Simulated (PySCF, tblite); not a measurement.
**C3H16Ge2O3Si2, a cluster model of a defect (Ge site with back bonds C[SiH3], C[SiH3], O): infrared bands, NMR shifts and electronic excitations**

What infrared bands, NMR shifts and electronic excitations should one expect for `[CH3][Ge]([OH])([OH])[Ge]([OH])([CH2][SiH3])[CH2][SiH3]`? It is drawn as: vacancy, direct bond.

Programs: tblite 0.8.0 and PySCF 2.14.0. All values are calculated, for the isolated system unless a continuum is named. Atoms count from 0, parts from 1.

## (1) Starting point

26 atoms, charge 0, multiplicity 1; geometry: distance geometry start.

## (2) Geometry optimisation with GFN2-xTB

Job settings and geometry (Å):

```
{"job": {"kind": "relax", "xc": "GFN2-xTB", "basis": "xTB"}, "charge": 0, "multiplicity": 1}
Ge     0.239999    -0.036090     1.460573
C      0.616182     1.594129     0.501952
Si     2.160689     2.360332     1.155501
C     -1.471210    -0.725264     0.872571
Si    -1.835087    -0.147508    -0.814180
O      0.201520     0.294657     3.265342
Ge     1.982816    -1.638314     0.977621
C      3.533480    -1.227938     2.003361
O      1.365890    -3.340655     1.419709
O      2.369601    -1.583722    -0.855291
H      0.717390     1.407157    -0.520509
H     -0.183987     2.261438     0.621640
H      2.574733     3.386129     0.263987
H      1.927325     2.894693     2.457019
H      3.180093     1.354182     1.223558
H     -1.443330    -1.761696     0.911857
H     -2.200995    -0.382106     1.536794
H     -2.093535     1.236744    -0.802721
H     -2.980983    -0.844247    -1.300690
H     -0.717588    -0.411905    -1.649286
H     -0.583080     0.282093     3.845128
H      4.250657    -1.939660     1.833852
H      3.299174    -1.225205     3.006212
H      3.906938    -0.283596     1.717902
H      0.652516    -3.516258     2.057155
H      3.119972    -1.121688    -1.236996
```

Method: GFN2-xTB geometry optimisation, gas phase.

On the command line:

```sh
OMP_NUM_THREADS=1 python cluster_run.py task.json out
```

The driver reads the jobs from task.json and runs them one after another.

The log of the run:

```text
step      E/eV     max force
  0    -928.68536    2.604
  1    -929.10585    1.167
  2    -929.35253    0.782
  3    -929.43797    0.599
  4    -929.52179    0.810
  5    -929.61438    0.756
  6    -929.68869    0.586
  7    -929.73648    0.508
  8    -929.77162    0.428
  9    -929.79434    0.327
 10    -929.80910    0.283
 11    -929.82064    0.224
 12    -929.83093    0.349
 13    -929.84329    0.343
 14    -929.85747    0.281
 15    -929.87208    0.305
 16    -929.88642    0.308
 17    -929.89975    0.370
 18    -929.90978    0.251
 19    -929.91650    0.152
 20    -929.92141    0.155
 21    -929.92573    0.198
 22    -929.93064    0.208
 23    -929.93640    0.171
 24    -929.94292    0.173
 25    -929.95044    0.240
 26    -929.95901    0.266
 27    -929.96651    0.193
 28    -929.97123    0.160
 29    -929.97463    0.113
 30    -929.97800    0.152
 31    -929.98100    0.193
 32    -929.98400    0.179
 33    -929.98662    0.143
 34    -929.98920    0.117
 35    -929.99103    0.115
 36    -929.99302    0.098
 37    -929.99409    0.078
 38    -929.99516    0.099
 39    -929.99640    0.120
 40    -929.99775    0.106
 41    -929.99879    0.073
 42    -929.99954    0.065
 43    -930.00030    0.079
 44    -930.00129    0.118
 45    -930.00238    0.114
 46    -930.00338    0.066
 47    -930.00427    0.074
 48    -930.00524    0.090
 49    -930.00641    0.140
 50    -930.00761    0.137
 51    -930.00862    0.083
 52    -930.00942    0.082
 53    -930.01040    0.121
 54    -930.01200    0.143
 55    -930.01510    0.192
 56    -930.01807    0.169
 57    -930.02106    0.165
 58    -930.02195    0.367
 59    -930.01989    0.658
 60    -930.02663    0.126
 61    -930.02863    0.145
 62    -930.00966    1.540
 63    -930.03482    0.138
 64    -930.03777    0.118
 65    -930.00978    1.674
 66    -930.04156    0.120
 67    -930.04404    0.116
 68    -930.01495    1.743
 69    -930.04828    0.127
 70    -930.05103    0.161
 71    -930.03664    1.482
 72    -930.05723    0.197
 73    -930.06032    0.237
 74    -930.06361    0.845
 75    -930.06897    0.275
 76    -930.07164    0.196
 77    -930.07757    0.158
 78    -930.07977    0.118
 79    -930.08317    0.095
 80    -930.08714    0.127
 81    -930.08917    0.418
 82    -930.09222    0.198
 83    -930.09532    0.125
 84    -930.09916    0.134
 85    -930.10170    0.116
 86    -930.10423    0.145
 87    -930.10724    0.223
 88    -930.11013    0.159
 89    -930.11256    0.127
 90    -930.11441    0.085
 91    -930.11610    0.157
 92    -930.11733    0.219
 93    -930.11898    0.130
 94    -930.12017    0.136
 95    -930.12135    0.095
 96    -930.12223    0.071
 97    -930.12357    0.071
 98    -930.12470    0.070
 99    -930.12580    0.059
100    -930.12697    0.068
101    -930.12823    0.131
102    -930.12917    0.113
103    -930.13034    0.117
104    -930.13126    0.144
105    -930.13203    0.114
106    -930.13254    0.094
107    -930.13304    0.071
108    -930.13338    0.055
109    -930.13373    0.042
110    -930.13412    0.035
111    -930.13451    0.035
112    -930.13484    0.071
113    -930.13512    0.032
114    -930.13543    0.092
115    -930.13587    0.094
116    -930.13656    0.081
117    -930.13715    0.055
118    -930.13781    0.057
119    -930.13837    0.050
120    -930.13883    0.044
121    -930.13913    0.086
122    -930.13951    0.067
123    -930.13991    0.062
124    -930.14054    0.042
125    -930.14077    0.041
126    -930.14109    0.026
127    -930.14122    0.024
128    -930.14138    0.026
129    -930.14154    0.032
130    -930.14172    0.032
131    -930.14190    0.036
132    -930.14210    0.031
133    -930.14235    0.034
134    -930.14256    0.044
135    -930.14275    0.029
136    -930.14290    0.025
137    -930.14307    0.031
138    -930.14327    0.034
139    -930.14351    0.046
140    -930.14379    0.044
141    -930.14410    0.045
142    -930.14445    0.043
143    -930.14483    0.054
144    -930.14516    0.064
145    -930.14544    0.047
146    -930.14569    0.033
147    -930.14593    0.038
148    -930.14620    0.048
149    -930.14655    0.060
150    -930.14693    0.054
151    -930.14729    0.043
152    -930.14762    0.050
153    -930.14794    0.043
154    -930.14825    0.034
155    -930.14853    0.050
156    -930.14884    0.036
157    -930.14921    0.047
158    -930.14951    0.045
159    -930.14975    0.035
160    -930.14994    0.042
161    -930.15011    0.041
162    -930.15033    0.041
163    -930.15061    0.050
164    -930.15088    0.042
165    -930.15116    0.050
166    -930.15143    0.048
167    -930.15172    0.052
168    -930.15208    0.065
169    -930.15249    0.063
170    -930.15297    0.054
171    -930.15333    0.037
172    -930.15360    0.048
173    -930.15394    0.047
174    -930.15436    0.049
175    -930.15478    0.041
176    -930.15512    0.042
177    -930.15539    0.047
178    -930.15568    0.039
179    -930.15597    0.033
180    -930.15619    0.037
181    -930.15641    0.037
182    -930.15667    0.053
183    -930.15700    0.063
184    -930.15735    0.052
185    -930.15766    0.036
186    -930.15791    0.040
187    -930.15815    0.045
188    -930.15842    0.065
189    -930.15868    0.027
190    -930.15889    0.025
191    -930.15905    0.039
192    -930.15932    0.051
193    -930.15966    0.046
194    -930.15986    0.029
195    -930.16002    0.025
196    -930.16019    0.034
197    -930.16040    0.040
198    -930.16064    0.044
199    -930.16089    0.042
200    -930.16112    0.040
201    -930.16112    0.040
202    -930.16375    0.331
203    -930.16250    0.173
204    -930.16325    0.083
205    -930.16547    0.118
206    -930.16551    0.192
207    -930.16694    0.033
208    -930.16752    0.024
209    -930.16825    0.115
210    -930.16771    0.199
211    -930.16951    0.055
212    -930.16942    0.082
213    -930.16992    0.086
214    -930.16976    0.128
215    -930.17035    0.035
216    -930.17045    0.022
217    -930.17049    0.044
218    -930.17062    0.053
219    -930.17069    0.055
220    -930.17076    0.020
221    -930.17078    0.017
222    -930.17081    0.013
223    -930.17083    0.006
```

Along the way:

```csv
step,energy from step 0 (eV),largest force (eV/Å)
0,0.0000,2.6048
9,-1.1090,0.3270
18,-1.2244,0.2503
27,-1.2812,0.1927
36,-1.3077,0.0981
45,-1.3170,0.1141
54,-1.3266,0.1429
63,-1.3495,0.1378
72,-1.3719,0.1968
81,-1.4038,0.4182
90,-1.4291,0.0848
99,-1.4404,0.0588
108,-1.4480,0.0546
117,-1.4518,0.0546
126,-1.4557,0.0268
135,-1.4574,0.0293
144,-1.4598,0.0638
153,-1.4626,0.0424
162,-1.4650,0.0406
171,-1.4680,0.0367
180,-1.4708,0.0366
189,-1.4733,0.0269
198,-1.4753,0.0436
207,-1.4816,0.0339
216,-1.4851,0.0220
223,-1.4855,0.0064
```

Distances of close pairs at the start and the end, largest changes first:

| bond | before (Å) | after (Å) | change (Å) |
| --- | --- | --- | --- |
| Ge6–O9 | 1.874 | 1.767 | -0.107 |
| Ge6–C7 | 1.904 | 2.009 | +0.105 |
| C3–Si4 | 1.820 | 1.896 | +0.077 |
| Ge0–C3 | 1.936 | 2.012 | +0.075 |
| Ge6–O8 | 1.864 | 1.789 | -0.075 |
| Ge0–C1 | 1.928 | 2.001 | +0.073 |
| C7–H21 | 1.025 | 1.086 | +0.062 |
| Si4–H17 | 1.408 | 1.468 | +0.059 |

## (3) Harmonic vibrations: GFN2-xTB

Job settings and geometry (Å):

```
{"job": {"kind": "ir", "xc": "GFN2-xTB", "basis": "xTB"}, "charge": 0, "multiplicity": 1}
Ge    -0.746942     0.176071     0.544109
C     -0.570594     2.136866     0.183716
Si     1.208431     2.756510     0.386741
C     -2.528134    -0.522347    -0.077316
Si    -2.539341    -0.863894    -1.942602
O     -0.664187    -0.060845     2.318682
Ge     1.178710    -1.169680    -0.089273
C      2.833416    -1.016316     1.038812
O      0.785651    -2.908976    -0.231599
O      1.608082    -0.813093    -1.765724
H     -0.910217     2.315951    -0.833797
H     -1.248138     2.671050     0.849763
H      1.213139     4.206238     0.148124
H      1.671565     2.505340     1.757561
H      2.078983     2.089064    -0.582270
H     -2.750031    -1.438049     0.470137
H     -3.296277     0.206181     0.184197
H     -2.283261     0.387727    -2.664753
H     -3.877768    -1.354395    -2.297682
H     -1.533784    -1.871560    -2.278066
H     -1.270325     0.448574     2.852346
H      3.491708    -1.857104     0.839125
H      2.572281    -1.009674     2.091925
H      3.352547    -0.093979     0.802076
H      0.461883    -3.312863     0.570002
H      1.762603    -1.606795    -2.274234
```

Level: GFN2-xTB harmonic vibrations, gas phase.

The log of the run:

```text
mode    cm-1     km/mol
  1      27.0      1.07
  2      30.2      0.28
  3      38.3      0.08
  4      54.6      1.53
  5      61.7      2.93
  6      81.8      1.12
  7      92.4      1.41
  8      97.6      3.99
  9     106.9      3.50
 10     119.3      6.15
 11     127.7      9.20
 12     140.2      0.62
 13     152.8      1.21
 14     166.7     10.19
 15     175.7     15.24
 16     184.1     13.89
 17     197.9     52.95
 18     206.4      9.71
 19     229.9     43.47
 20     233.6     84.15
 21     265.7      3.32
 22     276.1    192.10
 23     444.2     12.31
 24     468.4      9.54
 25     486.3      1.37
 26     487.8      9.48
 27     502.5    128.63
 28     514.5     97.33
 29     524.0     98.52
 30     544.7    137.92
 31     596.4    117.23
 32     603.2    161.98
 33     671.2    175.11
 34     674.3    120.65
 35     740.6     45.43
 36     746.3    116.23
 37     748.8     45.67
 38     752.6     70.92
 39     756.2     27.47
 40     771.1     82.01
 41     773.5     18.74
 42     778.5    230.22
 43     783.1    226.98
 44     785.2    336.99
 45     789.7    458.61
 46     798.2    305.63
 47     807.3    307.24
 48     962.1      4.62
 49     971.8     13.28
 50    1058.9     33.51
 51    1071.9     86.92
 52    1286.6      1.65
 53    1422.6      2.46
 54    1427.3      2.59
 55    1447.4      2.41
 56    1454.4      1.04
 57    2214.5    321.32
 58    2216.5    454.86
 59    2218.7    164.97
 60    2224.5    313.11
 61    2257.9    230.97
 62    2268.8    266.34
 63    2952.7     26.54
 64    2958.7     52.51
 65    2966.6     25.69
 66    2991.8     24.83
 67    3015.9     16.17
 68    3035.2     18.00
 69    3040.9     21.30
 70    3646.5      8.03
 71    3650.9     22.51
 72    3670.9     15.56
```

The strongest bands and the atoms that carry them:

```csv
cm⁻¹,km/mol,atoms
785,337.0,"H18 26 %, H13 21 %, H17 20 %"
790,458.6,"H13 32 %, H12 31 %, H18 13 %"
807,307.2,"H24 34 %, H25 13 %"
2214,321.3,"H12 53 %, H13 41 %"
2216,454.9,"H13 41 %, H12 29 %, H18 27 %"
2224,313.1,H17 94 %
```

## (4) Nuclear shieldings: PBE0/pcSseg-1

The job, as its differences from that of step 3:

```diff
@@ -1,2 +1,2 @@
-{"job": {"kind": "ir", "xc": "GFN2-xTB", "basis": "xTB"}, "charge": 0, "multiplicity": 1}
+{"job": {"kind": "nmr", "xc": "PBE0", "basis": "pcSseg-1"}, "charge": 0, "multiplicity": 1}
 Ge    -0.746942     0.176071     0.544109
```

With the program's defaults for keys left out, this is: GIAO PBE0/pcSseg-1 NMR shielding, non-relativistic, gas phase.

The log of the run:

```text
coarse grid: 98288 points
cycle   1  E = -5080.6426081561  dE = -7.088e-01  |g| = 1.800e+00  |ddm| = 4.726e+00
cycle   2  E = -5079.9748271392  dE =  6.678e-01  |g| = 2.589e+00  |ddm| = 3.082e+00
cycle   3  E = -5081.0360935061  dE = -1.061e+00  |g| = 3.270e-01  |ddm| = 2.309e+00
cycle   4  E = -5081.0548582944  dE = -1.876e-02  |g| = 1.216e-01  |ddm| = 3.258e-01
cycle   5  E = -5081.0574498828  dE = -2.592e-03  |g| = 3.014e-02  |ddm| = 1.114e-01
cycle   6  E = -5081.0576469856  dE = -1.971e-04  |g| = 9.106e-03  |ddm| = 3.550e-02
cycle   7  E = -5081.0576603570  dE = -1.337e-05  |g| = 2.841e-03  |ddm| = 8.244e-03
cycle   8  E = -5081.0576621527  dE = -1.796e-06  |g| = 4.137e-04  |ddm| = 3.181e-03
final grid: 203128 points
cycle   9  E = -5081.0576650794  dE = -1.579e-07  |g| = 4.837e-04  |ddm| = 3.554e-03
cycle  10  E = -5081.0576650348  dE =  4.463e-08  |g| = 7.137e-04  |ddm| = 1.096e-03
cycle  11  E = -5081.0576651329  dE = -9.806e-08  |g| = 8.135e-05  |ddm| = 5.908e-04
cycle  12  E = -5081.0576651343  dE = -1.399e-09  |g| = 2.011e-05  |ddm| = 1.057e-04
cycle  13  E = -5081.0576651343  dE = -6.730e-11  |g| = 6.811e-06  |ddm| = 2.187e-05
converged SCF energy = -5081.0576651343

GIAO shielding tensors (ppm)
atom      isotropic    diamagn.    paramagn.     s11        s22        s33       span
  0 Ge    1263.972    2760.740   -1496.768   1179.131   1264.057   1348.727    169.596
  1 C      186.730     260.691     -73.961    169.840    190.572    199.778     29.938
  2 Si     423.105     880.737    -457.632    399.561    407.848    461.907     62.347
  3 C      181.117     259.766     -78.650    167.505    176.150    199.695     32.190
  4 Si     426.694     880.329    -453.635    404.438    413.371    462.271     57.833
  5 O      307.094     393.357     -86.263    282.044    312.858    326.379     44.335
  6 Ge    1234.722    2757.825   -1523.103   1152.066   1236.611   1315.488    163.422
  7 C      174.138     255.044     -80.907    157.009    169.467    195.937     38.928
  8 O      289.890     396.336    -106.445    258.677    283.125    327.868     69.191
  9 O      297.197     392.966     -95.769    247.803    291.710    352.079    104.276
 10 H       31.400      34.814      -3.414     25.533     29.918     38.749     13.217
 11 H       31.755      32.803      -1.048     26.262     29.278     39.724     13.463
 12 H       27.432      28.802      -1.370     23.212     24.735     34.349     11.137
 13 H       27.607      30.589      -2.981     24.225     26.512     32.085      7.860
 14 H       27.456      30.811      -3.354     23.049     28.367     30.953      7.904
 15 H       31.131      33.149      -2.018     26.276     28.677     38.439     12.163
 16 H       31.248      32.431      -1.184     26.037     29.000     38.706     12.669
 17 H       27.821      30.450      -2.629     23.958     26.970     32.535      8.576
 18 H       27.519      28.402      -0.883     23.529     24.590     34.439     10.910
 19 H       27.429      30.327      -2.898     22.444     28.717     31.126      8.682
 20 H       31.617      34.720      -3.103     22.857     25.954     46.040     23.183
 21 H       30.977      28.180       2.797     25.990     27.919     39.021     13.030
 22 H       30.742      32.094      -1.352     25.871     29.352     37.003     11.133
 23 H       30.972      31.661      -0.690     26.072     29.518     37.327     11.255
 24 H       31.033      34.771      -3.738     22.440     26.105     44.554     22.114
 25 H       31.119      32.234      -1.115     21.908     25.785     45.663     23.755
```

Wall time 3.5 min (1 thread of Arm Neoverse V1, shared host); peak memory 1.7 GiB.

The references, computed at this level on geometries of the same kind, shield at (ppm): ¹H TMS 31.72, ¹³C TMS 186.9, ²⁹Si TMS 349.2, ¹⁷O H2O 336.1, ⁷³Ge GeMe4 1331. Their shielding less the atom's gives the shift. The references are single molecules in the gas phase, so shifts against H2O, NH3, PH3, H3PO4 or CFCl3 are not on the usual liquid scales and can be off by tens of ppm.

| atoms | environment | σ (ppm) | δ (ppm) |
| --- | --- | --- | --- |
| C7 | carbon bonded to Ge, 3 H | 174.1 | 12.8 |
| C3 | carbon bonded to Ge, Si, 2 H | 181.1 | 5.8 |
| C1 | carbon bonded to Ge, Si, 2 H | 186.7 | 0.2 |
| H19 | hydrogen on a silicon bonded to C | 27.43 | 4.29 |
| H12 | hydrogen on a silicon bonded to C | 27.43 | 4.29 |
| H14 | hydrogen on a silicon bonded to C | 27.46 | 4.26 |
| H18 | hydrogen on a silicon bonded to C | 27.52 | 4.20 |
| H13 | hydrogen on a silicon bonded to C | 27.61 | 4.11 |
| H17 | hydrogen on a silicon bonded to C | 27.82 | 3.90 |
| H22 | hydrogen on a carbon bonded to Ge | 30.74 | 0.98 |
| H23 | hydrogen on a carbon bonded to Ge | 30.97 | 0.75 |
| H21 | hydrogen on a carbon bonded to Ge | 30.98 | 0.74 |
| H24 | hydrogen on an oxygen bonded to Ge | 31.03 | 0.68 |
| H25 | hydrogen on an oxygen bonded to Ge | 31.12 | 0.60 |
| H15 | hydrogen on a carbon bonded to Ge, Si | 31.13 | 0.59 |
| H16 | hydrogen on a carbon bonded to Ge, Si | 31.25 | 0.47 |
| H10 | hydrogen on a carbon bonded to Ge, Si | 31.40 | 0.32 |
| H20 | hydrogen on an oxygen bonded to Ge | 31.62 | 0.10 |
| H11 | hydrogen on a carbon bonded to Ge, Si | 31.75 | -0.04 |
| Ge6 | germanium bonded to C, Ge, 2 O | 1235 | 96 |
| Ge0 | germanium bonded to 2 C, Ge, O | 1264 | 67 |
| Si2 | silicon bonded to C, 3 H | 423.1 | -73.9 |
| Si4 | silicon bonded to C, 3 H | 426.7 | -77.5 |
| O8 | oxygen bonded to Ge, H | 289.9 | 46.2 |
| O9 | oxygen bonded to Ge, H | 297.2 | 38.9 |
| O5 | oxygen bonded to Ge, H | 307.1 | 29.0 |

Charges from the same density, by scheme (e):

```
atoms  Mulliken    IAO  Hirshfeld  ESP fit
  Ge0      0.69   0.83       0.38     0.54
   C1     -0.79  -0.79      -0.24    -0.46
  Si2      0.48   0.60       0.30     0.37
   C3     -0.78  -0.78      -0.24    -0.63
  Si4      0.50   0.60       0.30     0.41
   O5     -0.65  -0.77      -0.35    -0.82
  Ge6      1.04   1.06       0.44     1.05
   C7     -0.56  -0.69      -0.21    -0.76
   O8     -0.64  -0.77      -0.34    -0.79
   O9     -0.65  -0.78      -0.34    -0.84
```

Mayer bond orders: Ge0–C1 0.92, C1–Si2 0.90, Ge0–C3 0.94, C3–Si4 0.90, Ge0–O5 0.87, Ge0–Ge6 0.88, Ge6–C7 0.96, Ge6–O8 0.83, Ge6–O9 0.88.

[end of part 1 of 2]
